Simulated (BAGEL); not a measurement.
# UHF/cc-pVDZ (density fitting with qzvpp-jkfit) run of GaHSCl (SMILES [SH][Ga][Cl])

Aim: the energy change on altering one bond length of GaHSCl at UHF/cc-pVDZ (density fitting with qzvpp-jkfit), from 2 runs. 

The results are computed with BAGEL 1.2.2.

2 further runs of the same task are left out: 2 that didn't finish.

### Step 1. The system as given

The species is GaHSCl (4 atoms), meant as a doublet with charge 0. SMILES: `[SH][Ga][Cl]`. The coordinates come from a PBE0-D4/def2-TZVP relaxation.

Bond lengths: S1–Ga2 2.233 Å, Ga2–Cl3 2.170 Å, S1–H4 1.346 Å. Angles: S1–Ga2–Cl3 116.7°, Ga2–S1–H4 90.9°.

### Step 2. A single-point energy at UHF/cc-pVDZ (density fitting with qzvpp-jkfit)

Contents of calc.json:

```json
{ "bagel": [

{
  "title": "molecule",
  "basis": "cc-pvdz.json",
  "df_basis": "qzvpp-jkfit",
  "angstrom": "true",
  "geometry": [
    { "atom": "S", "xyz": [      -1.045400,       0.685400,      -0.952900 ] },
    { "atom": "Ga", "xyz": [       0.031200,      -1.171000,      -0.334800 ] },
    { "atom": "Cl", "xyz": [       1.459900,      -0.975000,       1.287000 ] },
    { "atom": "H", "xyz": [      -0.390100,       1.400400,      -0.019500 ] }
  ]
},

{ "title": "uhf", "nopen": 1 },

{ "title": "print", "file": "orbitals.molden", "orbitals": "true" }

]}
```

The basis set cc-pVDZ is read from a file made from the Basis Set Exchange's data (not shown).

Launch:

```
BAGEL_NUM_THREADS=1 BAGEL calc.json > calc.out
```

What it wrote:

```text
* using 1 threads per process

  ===============================================================
  ===============================================================

  *** Geometry ***

  { "atom" : "S", "xyz" : [     -1.975520,      1.295218,     -1.800720 ] },
  { "atom" : "Ga", "xyz" : [      0.058959,     -2.212869,     -0.632680 ] },
  { "atom" : "Cl", "xyz" : [      2.758811,     -1.842483,      2.432078 ] },
  { "atom" : "H", "xyz" : [     -0.737182,      2.646372,     -0.036850 ] },

  Number of auxiliary basis functions:      540

  Since a DF basis is specified, we compute 2- and 3-index integrals:
    o Being stored without compression. Storage requirement is 0.020 GB

  Number of basis functions:       68
  Number of electrons      :       65

    * METHOD: MOLECULE                             0.25

  *** Open-shell HF ***

  === Nuclear Repulsion ===
   299.7119789370

      * DIIS with orbital gradients will be used.

  === UHF iteration (cc-pvdz.json) ===
      0      -2780.83622934          0.01348707           0.14
      1      -2780.89929825          0.00622678           0.14
      2      -2780.91094767          0.00270943           0.14
      3      -2780.91343769          0.00101996           0.25
      4      -2780.91443643          0.00028483           0.15
      5      -2780.91454260          0.00012319           0.15
      6      -2780.91458060          0.00004019           0.14
      7      -2780.91458763          0.00001882           0.15
      8      -2780.91459011          0.00000680           0.15
      9      -2780.91459039          0.00000283           0.15
     10      -2780.91459045          0.00000124           0.14
     11      -2780.91459046          0.00000049           0.16
     12      -2780.91459046          0.00000021           0.16
     13      -2780.91459046          0.00000009           0.18
     14      -2780.91459046          0.00000004           0.15
     15      -2780.91459046          0.00000002           0.14
     16      -2780.91459046          0.00000001           0.15
     17      -2780.91459046          0.00000001           0.15
    * SCF iteration converged.

    * S^2 (UHF) is 0.7579

    * Permanent dipole moment:
           (    0.226078,     0.293979,     0.335564) a.u.

    * METHOD: UHF                                  2.97

    * METHOD: PRINT                                0.01

  ===============================================================
```

It took 3.6 s on 1 thread of Arm Neoverse V2, shared host; peak memory 0.11 GiB.

### Step 3. The distorted shape

Contents of hf.json:

```json
{ "bagel": [

{
  "title": "molecule",
  "basis": "cc-pvdz.json",
  "df_basis": "qzvpp-jkfit",
  "angstrom": "true",
  "geometry": [
    { "atom": "S", "xyz": [   -1.259674,    0.656004,   -1.196134 ] },
    { "atom": "Ga", "xyz": [   -0.183074,   -1.200396,   -0.578034 ] },
    { "atom": "Cl", "xyz": [    1.459900,   -0.975000,    1.287000 ] },
    { "atom": "H", "xyz": [   -0.604374,    1.371004,   -0.262734 ] }
  ]
},
{
  "title": "uhf",
  "nopen": 1
},
{
  "title": "print",
  "file": "orbitals.molden",
  "orbitals": "true"
}

]}
```

The basis set cc-pVDZ is read from a file made from the Basis Set Exchange's data (not shown).

Launch:

```
BAGEL_NUM_THREADS=1 BAGEL hf.json > hf.out
```

What it wrote:

```text
* using 1 threads per process

  ===============================================================
  ===============================================================

  *** Geometry ***

  { "atom" : "S", "xyz" : [     -2.380439,      1.239668,     -2.260366 ] },
  { "atom" : "Ga", "xyz" : [     -0.345960,     -2.268420,     -1.092326 ] },
  { "atom" : "Cl", "xyz" : [      2.758811,     -1.842483,      2.432078 ] },
  { "atom" : "H", "xyz" : [     -1.142101,      2.590822,     -0.496495 ] },

  Number of auxiliary basis functions:      540

  Since a DF basis is specified, we compute 2- and 3-index integrals:
    o Being stored without compression. Storage requirement is 0.020 GB

  Number of basis functions:       68
  Number of electrons      :       65

    * METHOD: MOLECULE                             0.25

  *** Open-shell HF ***

  === Nuclear Repulsion ===
   280.1286617042

      * DIIS with orbital gradients will be used.

  === UHF iteration (cc-pvdz.json) ===
      0      -2780.80615953          0.01472653           0.15
      1      -2780.87886737          0.00706247           0.14
      2      -2780.89390972          0.00328308           0.14
      3      -2780.89753641          0.00110062           0.15
      4      -2780.89896197          0.00036262           0.14
      5      -2780.89915493          0.00016193           0.14
      6      -2780.89921870          0.00006164           0.14
      7      -2780.89923317          0.00003094           0.14
      8      -2780.89923885          0.00001130           0.14
      9      -2780.89923945          0.00000578           0.14
     10      -2780.89923963          0.00000297           0.14
     11      -2780.89923968          0.00000147           0.14
     12      -2780.89923969          0.00000081           0.14
     13      -2780.89923970          0.00000045           0.14
     14      -2780.89923970          0.00000022           0.14
     15      -2780.89923970          0.00000009           0.14
     16      -2780.89923970          0.00000004           0.14
     17      -2780.89923970          0.00000002           0.14
     18      -2780.89923970          0.00000001           0.15
     19      -2780.89923970          0.00000001           0.14
    * SCF iteration converged.

    * S^2 (UHF) is 0.7643

    * Permanent dipole moment:
           (    0.789523,     0.257634,     0.940911) a.u.

    * METHOD: UHF                                  3.03

    * METHOD: PRINT                                0.01

  ===============================================================
```

Wall time 3.6 s (1 thread of Arm Neoverse V2, shared host); peak memory 0.11 GiB.

### Step 4. Summary of results

At UHF/cc-pVDZ (density fitting with qzvpp-jkfit):

| quantity | value |
| --- | --- |
| first shape: total energy | -2780.91459 Eh |
| first shape: dipole moment | 1.27 D |
| first shape: ⟨S²⟩ | 0.758 |
| distorted shape: total energy | -2780.89924 Eh |
| distorted shape: dipole moment | 3.19 D |
| distorted shape: ⟨S²⟩ | 0.764 |
| energy change with the Ga2–Cl3 bond stretched from 2.170 to 2.496 Å | 0.418 eV |

What this shows: With the Ga2–Cl3 bond stretched from 2.170 to 2.496 Å the energy rises by 0.42 eV (9.6 kcal/mol). The first shape isn't relaxed at this level, so the change isn't measured from a minimum.
